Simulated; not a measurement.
# In3Se2: a trial structure relaxed, part 3 of 3

Where does In3Se2 go from the start given, anti-tetradymite type (R-3m, No. 166)?

DFT PBE, scalar-relativistic, plane waves, PAW. The steps go on from the part before.

**4. Full relaxation**

input.yaml reads:

```yaml
crystal:
  lattice:
    - [2.078961975, 1.2002892559, 9.4394639052]
    - [-2.078961975, 1.2002892559, 9.4394639052]
    - [0.0, -2.4005785118, 9.4394639052]
  atoms:
    - { symbol: In, position: [0.0, 0.0, 0.0] }
    - { symbol: In, position: [0.2056652998, 0.2056652998, 0.2056652998] }
    - { symbol: In, position: [0.7943347002, 0.7943347002, 0.7943347002] }
    - { symbol: Se, position: [0.4074381523, 0.4074381523, 0.4074381523] }
    - { symbol: Se, position: [0.5925618477, 0.5925618477, 0.5925618477] }
basis:
  ecutwfc: 420
kpoints:
  mp_grid: { grid: [12, 12, 12] }
hamiltonian:
  xc: pbe
scf:
  occupations: { method: gaussian, width: 0.1 }
output:
  forces: true
  stress: true
  eigenvalues: true
relax:
  adjacent_minimum: "off"
  f_tol: 0.01
  max_steps: 80
  cell: { stress_tol: 0.05 }
```

Launch:

```bash
dft run input.yaml --threads 1 --pin off --max-ram 2560MiB --backend cpu --events-out ev --progress --plain --runs-dir out
```

Standard output:

```text
Warning: RAYON_NUM_THREADS=1 ignored (pool sized by the plan → 1); use --threads N
basis.fft_grid_basis auto: the FFT boxes are laid along the combinations [[1, 0, -1], [0, 1, -1], [0, 0, 1]] of the cell's own vectors, 4.158, 4.158 and 9.740 Å long. The dense box has 30×30×72 points. Along the cell's own vectors, as sized, it would have 72×72×72, 5.76 times as many. Of the 12 symmetry operations that the crystal satisfies within crystal.symmetry.tolerance (time reversal apart; of a slab, those that keep its plane) the dense box along the cell's own vectors carries 12, and the one as laid loses 8 of those. basis.fft_grid_basis: typed keeps the cell's own vectors: state it where this run's energies or levels are differenced outside the engine with another run's, or held beside a run that keeps those vectors.
Engine: dft, x86_64-unknown-linux-gnu
Pseudopotentials: kind: paw
Pseudopotential: In, paw, valence charge 13, recommended cutoff 420 eV (normal), In.paw
Pseudopotential: Se, paw, valence charge 16, recommended cutoff 420 eV (normal), Se.paw
Functional definition: PBE
  parameter kappa = 0.804
  parameter beta = 0.06672455060314922
  exchange = pbe_x(kappa = kappa, mu = beta*pi^2/3)
  correlation = pbe_c(beta = beta)
Crystal: 5 atoms, lattice volume = 141.329 Å³
Basis set: ecut = 420 eV, 2731 PW (Γ), FFT grids on a1−a3, a2−a3, a3, exchange–correlation on 60×60×144 points (8 copies of the dense FFT grid, shifted against one another)
Bands: 43, of which v1, the nominal top of the filled ones, is band 36 counted from 1 (35 counted from 0)
Symmetry: 12 space group operations
Space group: R-3m (ITA 166), of the structure as read, at distance tolerance 5.2e-5 Å
k-points: 189 of 1728
Non-local potential: In, projectors of the file, l = 0: 2, l = 1: 2, l = 2: 2, l = 3: 2
Non-local potential: Se, projectors of the file, l = 0: 2, l = 1: 2, l = 2: 3, l = 3: 1
PAW form: soft (Blöchl's): semilocal exchange-correlation on the pseudo side does not see the compensation charge
PAW one-centre angular grid: In, 590 points (default); XC on 64 Gauss nodes
PAW one-centre angular grid: Se, 590 points (default); XC on 64 Gauss nodes
Initial density: superposition of atomic densities (neutral atoms: chi_scale 0, normalization atom), corrected by the library's trained network
Initial wavefunctions: pseudopotential atomic-orbital guess
Functional: x = pbe(κ = 0.804, μ = 0.2195149727645171), c = pbe(β = 0.06672455060314922)
SCF iter   1: F=—  HF=-27733.643909 eV  |F-HF|=—  |Δ(HF+E_count)|=         —  Δρ=2.25e-3  dr2=1.09e-2  ethr=1.77e-3  ⟨swp⟩=7.2  Hψ=31779  notcnv=0
preconditioner: auto → LDOS  [metal: Δε(μ)=0.006 eV  Ē_g=13.818 eV  σ=0.100 eV  W_gap=0.03  n_scr=36 (ndim 8)  ℏωp=22.3 eV  f_vac=0.017  D(μ)=1.27/eV (n_scr^D=2)  β→1.0]
SCF iter   2: F=—  HF=-27733.639976 eV  |F-HF|=—  |Δ(HF+E_count)|=   3.93e-3  Δρ=1.38e-3  dr2=6.38e-3  ethr=1.54e-5  ⟨swp⟩=2.0  Hψ=15148  notcnv=0  defer=91
SCF iter   3: F=—  HF=-27733.638492 eV  |F-HF|=—  |Δ(HF+E_count)|=   1.48e-3  Δρ=3.41e-4  dr2=5.22e-4  ethr=8.98e-6  ⟨swp⟩=2.6  Hψ=13685  notcnv=0  defer=91
SCF iter   4: F=—  HF=-27733.638396 eV  |F-HF|=—  |Δ(HF+E_count)|=   9.65e-5  Δρ=1.00e-4  dr2=1.36e-5  ethr=7.35e-7  ⟨swp⟩=2.0  Hψ=9391  notcnv=0  defer=91
SCF iter   5: F=—  HF=-27733.638400 eV  |F-HF|=—  |Δ(HF+E_count)|=   4.92e-6  Δρ=2.35e-5  dr2=7.02e-7  ethr=1.92e-8  ⟨swp⟩=2.0  Hψ=12606  notcnv=0  defer=91
SCF iter   6: F=-27733.638401 eV  HF=-27733.638401 eV  |F-HF|=2.82e-8  |Δ(HF+E_count)|=   2.96e-7  Δρ=5.57e-6  dr2=2.96e-8  ethr=1.41e-10  ⟨swp⟩=9.3  Hψ=39988  notcnv=0
SCF 1 converged in 6 iterations: F = -27733.638401 eV  dr2 = 2.96e-8
relax step   1: F+E_penalty+E_count = -27733.63840080 eV  Δ(F+E_penalty+E_count) = +0.000e0 eV  max|allowed force component| = 9.919e-2 eV/Å  Δτ_max = 0.0000 Å  P = -0.106 GPa  Ω = 141.329 Å³  (6 SCF iters, dr2 threshold 1.00e-7 eV, accepted)
Crystal: 5 atoms, lattice volume = 140.774 Å³
Initial density: handed on by an earlier stage of this run
Initial wavefunctions: those handed on with the density
iter 1 solved again at ethr=1.09e-5 eV; its pass at ethr=3.10e-3 eV (dr2=7.74e-3 eV) is discarded
SCF iter   1: F=—  HF=-27733.643626 eV  |F-HF|=—  |Δ(HF+E_count)|=         —  Δρ=1.59e-3  dr2=7.74e-3  ethr=1.09e-5  ⟨swp⟩=1.0  Hψ=30002  notcnv=0
preconditioner: auto → LDOS  [metal: Δε(μ)=0.012 eV  Ē_g=13.832 eV  σ=0.100 eV  W_gap=0.07  n_scr=36 (ndim 8)  ℏωp=22.4 eV  f_vac=0.016  D(μ)=1.27/eV (n_scr^D=2)  β→1.0]
SCF iter   2: F=—  HF=-27733.643673 eV  |F-HF|=—  |Δ(HF+E_count)|=   4.76e-5  Δρ=1.19e-3  dr2=7.57e-3  ethr=1.09e-5  ⟨swp⟩=2.0  Hψ=16109  notcnv=0
SCF iter   3: F=—  HF=-27733.642090 eV  |F-HF|=—  |Δ(HF+E_count)|=   1.58e-3  Δρ=1.18e-4  dr2=2.50e-5  ethr=1.07e-5  ⟨swp⟩=2.0  Hψ=9479  notcnv=0
SCF iter   4: F=—  HF=-27733.642098 eV  |F-HF|=—  |Δ(HF+E_count)|=   8.54e-6  Δρ=3.15e-5  dr2=1.34e-6  ethr=3.51e-8  ⟨swp⟩=2.0  Hψ=14842  notcnv=0
SCF iter   5: F=-27733.642098 eV  HF=-27733.642099 eV  |F-HF|=1.41e-7  |Δ(HF+E_count)|=   9.16e-8  Δρ=1.31e-5  dr2=2.13e-7  ethr=7.04e-10  ⟨swp⟩=6.6  Hψ=35071  notcnv=0
SCF 2 converged in 5 iterations: F = -27733.642098 eV  dr2 = 2.13e-7
relax step   2: F+E_penalty+E_count = -27733.64209836 eV  Δ(F+E_penalty+E_count) = -3.698e-3 eV  max|allowed force component| = 2.205e-2 eV/Å  Δτ_max = 0.0234 Å  P = -0.133 GPa  Ω = 140.774 Å³  energy of the carried Pulay correction = +1.045e-4 eV  (5 SCF iters, dr2 threshold 5.00e-7 eV, accepted)
Crystal: 5 atoms, lattice volume = 139.747 Å³
Basis set: ecut = 420 eV, 2713 PW (Γ), FFT grids on a1−a3, a2−a3, a3, exchange–correlation on 60×60×144 points (8 copies of the dense FFT grid, shifted against one another)
iter 1 solved again at ethr=1.00e-5 eV; its pass at ethr=3.10e-3 eV (dr2=7.14e-3 eV) is discarded
SCF iter   1: F=—  HF=-27733.645523 eV  |F-HF|=—  |Δ(HF+E_count)|=         —  Δρ=1.57e-3  dr2=7.03e-3  ethr=1.00e-5  ⟨swp⟩=2.0  Hψ=38341  notcnv=0
preconditioner: auto → LDOS  [metal: Δε(μ)=0.004 eV  Ē_g=13.859 eV  σ=0.100 eV  W_gap=0.02  n_scr=36 (ndim 8)  ℏωp=22.4 eV  f_vac=0.015  D(μ)=1.28/eV (n_scr^D=2)  β→1.0]
SCF iter   2: F=—  HF=-27733.645469 eV  |F-HF|=—  |Δ(HF+E_count)|=   5.43e-5  Δρ=1.12e-3  dr2=6.14e-3  ethr=9.90e-6  ⟨swp⟩=2.0  Hψ=16068  notcnv=0
SCF iter   3: F=—  HF=-27733.644111 eV  |F-HF|=—  |Δ(HF+E_count)|=   1.36e-3  Δρ=1.34e-4  dr2=4.08e-5  ethr=8.65e-6  ⟨swp⟩=2.0  Hψ=9735  notcnv=0
SCF iter   4: F=—  HF=-27733.644110 eV  |F-HF|=—  |Δ(HF+E_count)|=   2.84e-7  Δρ=2.83e-5  dr2=1.25e-6  ethr=5.75e-8  ⟨swp⟩=2.3  Hψ=14810  notcnv=0
SCF iter   5: F=-27733.644110 eV  HF=-27733.644110 eV  |F-HF|=1.82e-7  |Δ(HF+E_count)|=   1.27e-7  Δρ=1.24e-5  dr2=2.44e-7  ethr=3.79e-10  ⟨swp⟩=7.1  Hψ=36166  notcnv=0
SCF 3 converged in 5 iterations: F = -27733.644110 eV  dr2 = 2.44e-7
relax step   3: F+E_penalty+E_count = -27733.64411024 eV  Δ(F+E_penalty+E_count) = -2.012e-3 eV  max|allowed force component| = 8.094e-3 eV/Å  Δτ_max = 0.0222 Å  P = +0.087 GPa  Ω = 139.747 Å³  energy of the carried Pulay correction = +2.993e-4 eV  (5 SCF iters, dr2 threshold 2.69e-7 eV, accepted)
Crystal: 5 atoms, lattice volume = 139.959 Å³
iter 1 solved again at ethr=2.98e-7 eV; its pass at ethr=3.10e-3 eV (dr2=2.12e-4 eV) is discarded
SCF iter   1: F=—  HF=-27733.644535 eV  |F-HF|=—  |Δ(HF+E_count)|=         —  Δρ=3.52e-4  dr2=1.45e-4  ethr=2.98e-7  ⟨swp⟩=3.7  Hψ=43296  notcnv=0
preconditioner: auto → LDOS  [metal: Δε(μ)=0.013 eV  Ē_g=13.847 eV  σ=0.100 eV  W_gap=0.07  n_scr=36 (ndim 8)  ℏωp=22.4 eV  f_vac=0.016  D(μ)=1.30/eV (n_scr^D=2)  β→1.0]
SCF iter   2: F=—  HF=-27733.644541 eV  |F-HF|=—  |Δ(HF+E_count)|=   6.26e-6  Δρ=2.03e-4  dr2=1.56e-4  ethr=2.04e-7  ⟨swp⟩=2.0  Hψ=14844  notcnv=0
SCF iter   3: F=—  HF=-27733.644504 eV  |F-HF|=—  |Δ(HF+E_count)|=   3.72e-5  Δρ=2.79e-5  dr2=1.66e-6  ethr=2.04e-7  ⟨swp⟩=2.0  Hψ=9996  notcnv=0
SCF iter   4: F=—  HF=-27733.644498 eV  |F-HF|=—  |Δ(HF+E_count)|=   5.73e-6  Δρ=6.42e-6  dr2=4.79e-8  ethr=7.75e-11  ⟨swp⟩=4.1  Hψ=37073  notcnv=0
SCF iter   5: F=-27733.644498 eV  HF=-27733.644498 eV  |F-HF|=1.37e-8  |Δ(HF+E_count)|=   1.71e-8  Δρ=3.37e-6  dr2=1.67e-8  ethr=6.75e-11  ⟨swp⟩=2.8  Hψ=28918  notcnv=0
SCF 4 converged in 5 iterations: F = -27733.644498 eV  dr2 = 1.67e-8
relax step   4: F+E_penalty+E_count = -27733.64449829 eV  Δ(F+E_penalty+E_count) = -3.880e-4 eV  max|allowed force component| = 8.028e-3 eV/Å  Δτ_max = 0.0049 Å  P = +0.001 GPa  Ω = 139.959 Å³  energy of the carried Pulay correction = +2.588e-4 eV  (5 SCF iters, dr2 threshold 5.50e-8 eV, accepted)
Initial wavefunctions: pseudopotential atomic-orbital guess (no wavefunctions were taken with the density)
iter 1 solved again at ethr=3.41e-7 eV; its pass at ethr=3.10e-3 eV (dr2=2.42e-4 eV) is discarded
SCF iter   1: F=—  HF=-27733.644173 eV  |F-HF|=—  |Δ(HF+E_count)|=         —  Δρ=5.49e-5  dr2=1.74e-7  ethr=3.41e-7  ⟨swp⟩=2.4  Hψ=47997  notcnv=0
eigensolver tolerance schedule: the retry pair's looser diagonalisation over-reported the residual by 1389.40 of it (diagonalisation noise at 0.18 of the residual, at the tolerance the schedule requests for it); recorded, not acted on — ethr = c·dr2/N_el stays at c = 1.0e-1
preconditioner: auto → LDOS  [metal: Δε(μ)=0.013 eV  Ē_g=13.848 eV  σ=0.100 eV  W_gap=0.07  n_scr=36 (ndim 8)  ℏωp=22.4 eV  f_vac=0.016  D(μ)=1.30/eV (n_scr^D=2)  β→1.0]
SCF iter   2: F=—  HF=-27733.644237 eV  |F-HF|=—  |Δ(HF+E_count)|=   6.40e-5  Δρ=4.99e-6  dr2=2.96e-8  ethr=2.45e-10  ⟨swp⟩=2.7  Hψ=15218  notcnv=0
SCF iter   3: F=—  HF=-27733.644237 eV  |F-HF|=—  |Δ(HF+E_count)|=   3.30e-8  Δρ=2.56e-6  dr2=6.56e-9  ethr=4.17e-11  ⟨swp⟩=2.0  Hψ=14834  notcnv=0
SCF iter   4: F=—  HF=-27733.644237 eV  |F-HF|=—  |Δ(HF+E_count)|=   1.51e-8  Δρ=6.84e-7  dr2=4.14e-10  ethr=9.25e-12  ⟨swp⟩=2.2  Hψ=14090  notcnv=0
SCF iter   5: F=-27733.644237 eV  HF=-27733.644237 eV  |F-HF|=2.18e-11  |Δ(HF+E_count)|=   1.30e-9  Δρ=1.13e-7  dr2=1.57e-11  ethr=1.00e-12  ⟨swp⟩=3.2  Hψ=35020  notcnv=0
SCF 5 converged in 5 iterations: F = -27733.644237 eV  dr2 = 1.57e-11
relax step   5: F+E_penalty+E_count = -27733.64423711 eV  Δ(F+E_penalty+E_count) = +2.612e-4 eV  max|allowed force component| = 7.969e-3 eV/Å  Δτ_max = 0.0000 Å  P = +0.001 GPa  Ω = 139.959 Å³  stress off target by 2.50e-2 GPa  SCF on the basis re-selected at this cell (its energy is not comparable with the rows above)  (5 SCF iters)
basis re-selected at this cell: Δ(F+E_penalty+E_count) = +2.612e-4 eV, ΔP = -0.000 GPa vs the last step (what re-selecting the basis moved, of the pressure what is left beyond the Pulay correction that the steps carried, after the strain that the cell walked since its last selection, with what the two solves' SCF thresholds leave and, on support functions, any second-order correction that the steps lacked; it is no measure of the basis error at this ecutwfc). This SCF's stress stands 2.50e-2 GPa from its target on what of the cell is left free (relax.cell.stress_tol is 5.00e-2 GPa) and its largest allowed force component is 7.97e-3 eV/Å (relax.f_tol is 1.00e-2 eV/Å): within both
SCF converged after 5 iterations
Free energy (F): -27733.644237 eV
Harris-Foulkes:  -27733.644237 eV  (|F-HF|=2.18e-11)
Internal energy: -27733.637743 eV  (E = F + TS)
E sigma→0 (E₀):  -27733.640990 eV
Entropy (-TS):   -0.006494 eV (-1.299 meV/atom)
Fermi energy:    8.228421 eV
--- Per-component energies (eV) ---
  E_band       = -902.847736
  E_kinetic    = 957.871596
  E_local      = -8543.948672  (includes V_loc(G=0)·N_el)
  E_nonlocal   = -91.670505
  E_hartree    = 3864.330861
  E_xc         = -855.078515
  E_vxc        = -494.345656  (∫ρ·V_xc dr)
  E_paw        = -16279.369082  (= ΣΔE_a)
  E_vpaw       = -459.414873  (= ΣTr[D̂ρ^β])
  E_aug_tail   = -0.001103  (compensation charges beyond the density's cutoff)
  E_ewald      = -6785.772324
  E_smearing   = -0.006494  (= −TS)
  E_closure    = 0.000000  (closes the sum)
  Σ components = -27733.644237   (vs F -27733.644237, Δ=0.00e0)
--- Forces (eV/Å), atoms counted from 1 ---
  atom   1  In     0.00000000     0.00000000     0.00000000
  atom   2  In     0.00000000     0.00000000     0.00796854
  atom   3  In     0.00000000    -0.00000000    -0.00796854
  atom   4  Se     0.00000000     0.00000000     0.00650954
  atom   5  Se     0.00000000     0.00000000    -0.00650954
  max |Σ_I F_I| component: 1.03e-17 eV/Å
--- Stress (GPa, compression-positive) ---
        0.014012       0.000000      -0.000000
        0.000000       0.014012      -0.000000
       -0.000000      -0.000000      -0.025030
  P = ⅓ Tr σ = 0.0010 GPa (0.010 kbar)
--- Band table (eV; the first three rows and the last of 189) ---
  k-point 0: bands = ["-39.3541", "-39.3541", "-39.3498", "-39.3498", "-39.3498", "-39.3498", "-39.3334", "-39.3334", "-39.3334", "-39.3334", "-6.3084", "-6.3084", "-6.2226", "-6.2054", "-6.2054", "-6.0870", "-6.0870", "-6.0792", "-6.0348", "-6.0348", "-5.9889", "-5.9889", "-5.9744", "-5.9513", "-5.9513", "-5.1046", "-4.8762", "1.0958", "3.5656", "4.1818", "6.6463", "6.6463", "6.7102", "6.7102", "8.2603", "8.6403", "10.9484", "11.8256", "11.8256", "12.0985", "12.0985", "12.1977", "14.7278"]
  k-point 1: bands = ["-39.3541", "-39.3541", "-39.3498", "-39.3498", "-39.3498", "-39.3498", "-39.3334", "-39.3334", "-39.3334", "-39.3334", "-6.3193", "-6.3068", "-6.2191", "-6.2070", "-6.2007", "-6.0917", "-6.0884", "-6.0829", "-6.0485", "-6.0342", "-5.9931", "-5.9857", "-5.9706", "-5.9575", "-5.9516", "-5.0518", "-4.8196", "1.1722", "3.5057", "4.2089", "6.2483", "6.4694", "6.5322", "6.6895", "8.5609", "8.8306", "10.7181", "10.9794", "11.5874", "12.3368", "12.5158", "12.7222", "14.2126"]
  k-point 2: bands = ["-39.3541", "-39.3540", "-39.3498", "-39.3498", "-39.3498", "-39.3498", "-39.3334", "-39.3334", "-39.3334", "-39.3334", "-6.3470", "-6.3029", "-6.2223", "-6.1995", "-6.1879", "-6.1281", "-6.0913", "-6.0860", "-6.0624", "-6.0330", "-6.0053", "-5.9774", "-5.9675", "-5.9625", "-5.9522", "-4.9088", "-4.6686", "1.3976", "3.3099", "4.2023", "5.6143", "6.1743", "6.3177", "6.5547", "8.1448", "9.4039", "10.1477", "10.8292", "11.3984", "12.3148", "12.7168", "13.0670", "13.6604"]
  k-point 188: bands = ["-39.3541", "-39.3541", "-39.3498", "-39.3498", "-39.3498", "-39.3498", "-39.3334", "-39.3334", "-39.3334", "-39.3334", "-6.3080", "-6.3080", "-6.2227", "-6.2059", "-6.2059", "-6.0861", "-6.0861", "-6.0792", "-6.0371", "-6.0371", "-5.9870", "-5.9870", "-5.9738", "-5.9517", "-5.9517", "-5.0404", "-4.9498", "1.5292", "2.3002", "5.8783", "6.6495", "6.6495", "6.6661", "6.7082", "6.7082", "9.5849", "10.4906", "11.4211", "11.4211", "13.2341", "13.2908", "13.2908", "13.5385"]
--- Relaxed structure (4 steps of the walk, 4 accepted, 1 SCFs on fresh bases) ---
  F+E_penalty+E_count = -27733.64423711 eV   max|allowed force component| = 7.969e-3 eV/Å   (the final SCF, on the basis selected at the relaxed cell)
  cell:  # Å, volume = 139.9595 Å³
    - [2.0829419826690865, 1.2025871144003693, 9.312309282258944]
    - [-2.0829419826690865, 1.2025871144003693, 9.312309282258944]
    - [-8.513513549553598e-34, -2.4051742288007385, 9.312309282258944]
  atoms:
    - { symbol: In, position: [-7.869945121715526e-35, 7.647090281735245e-35, 2.2285483998028028e-36] }
    - { symbol: In, position: [0.20579443528987035, 0.20579443528987035, 0.20579443528987035] }
    - { symbol: In, position: [0.7942055647101296, 0.7942055647101296, 0.7942055647101296] }
    - { symbol: Se, position: [0.4056560282786274, 0.4056560282786274, 0.4056560282786274] }
    - { symbol: Se, position: [0.5943439717213727, 0.5943439717213727, 0.5943439717213727] }
```

Wall time 6.4 min (1 thread of Intel Xeon Platinum 8259CL at 2.50GHz (Skylake/Cascade Lake), shared host); peak memory 1 GiB.

The steps of the relaxation:

| step | energy from step 1 (eV/cell) | largest force component (eV/Å) | pressure (GPa) | volume (Å³) |
| --- | --- | --- | --- | --- |
| 1 | 0.0000 | 0.0992 | -0.11 | 141.33 |
| 2 | -0.0037 | 0.0220 | -0.13 | 140.77 |
| 3 | -0.0057 | 0.0081 | 0.09 | 139.75 |
| 4 | -0.0061 | 0.0080 | 0.00 | 139.96 |
| 5 | -0.0058 | 0.0080 | 0.00 | 139.96 |

Step 1 is the start. Step 5 repeats the geometry before it on a plane-wave basis chosen anew for that cell, so its energy need not be comparable with the rows above.

Lengths and angles in the start's conventional setting:

|  | before | after | change |
| --- | --- | --- | --- |
| a (Å) | 4.158 | 4.166 | +0.2 % |
| b (Å) | 4.158 | 4.166 | +0.2 % |
| c (Å) | 28.318 | 27.937 | -1.3 % |
| volume (Å³/atom) | 28.27 | 27.99 | -1.0 % |
| shortest distance (Å) | 2.840 | 2.857 | +0.6 % |
| space group (0.01 Å) | R-3m | R-3m | same |

Forces and stress were held to the start's 12 operations: a distortion of lower symmetry was not tested.

**5. Results**

What follows sums up all 3 parts. Changes of volume or cell count from the first structure of part 1.

Formation energies count from the elements, computed with the same settings in runs not shown here.

| quantity | value |
| --- | --- |
| cell (conventional) | a = 4.166 Å, b = 4.166 Å, c = 27.937 Å, α = 90.00°, β = 90.00°, γ = 120.00° |
| space group | R-3m (No. 166) |
| volume | 27.99 Å³/atom |
| gap on the mesh | none (metal) |
| formation energy from the elements | -0.389 eV/atom |

The space group stayed R-3m, and from the first guess the volume went from 25.34 to 27.99 Å³/atom. With -0.39 eV/atom it lies under the elements, which doesn't yet make it stable against other compounds of them. Spin polarisation is off in the runs that give these values; a magnetic solution could lie lower.
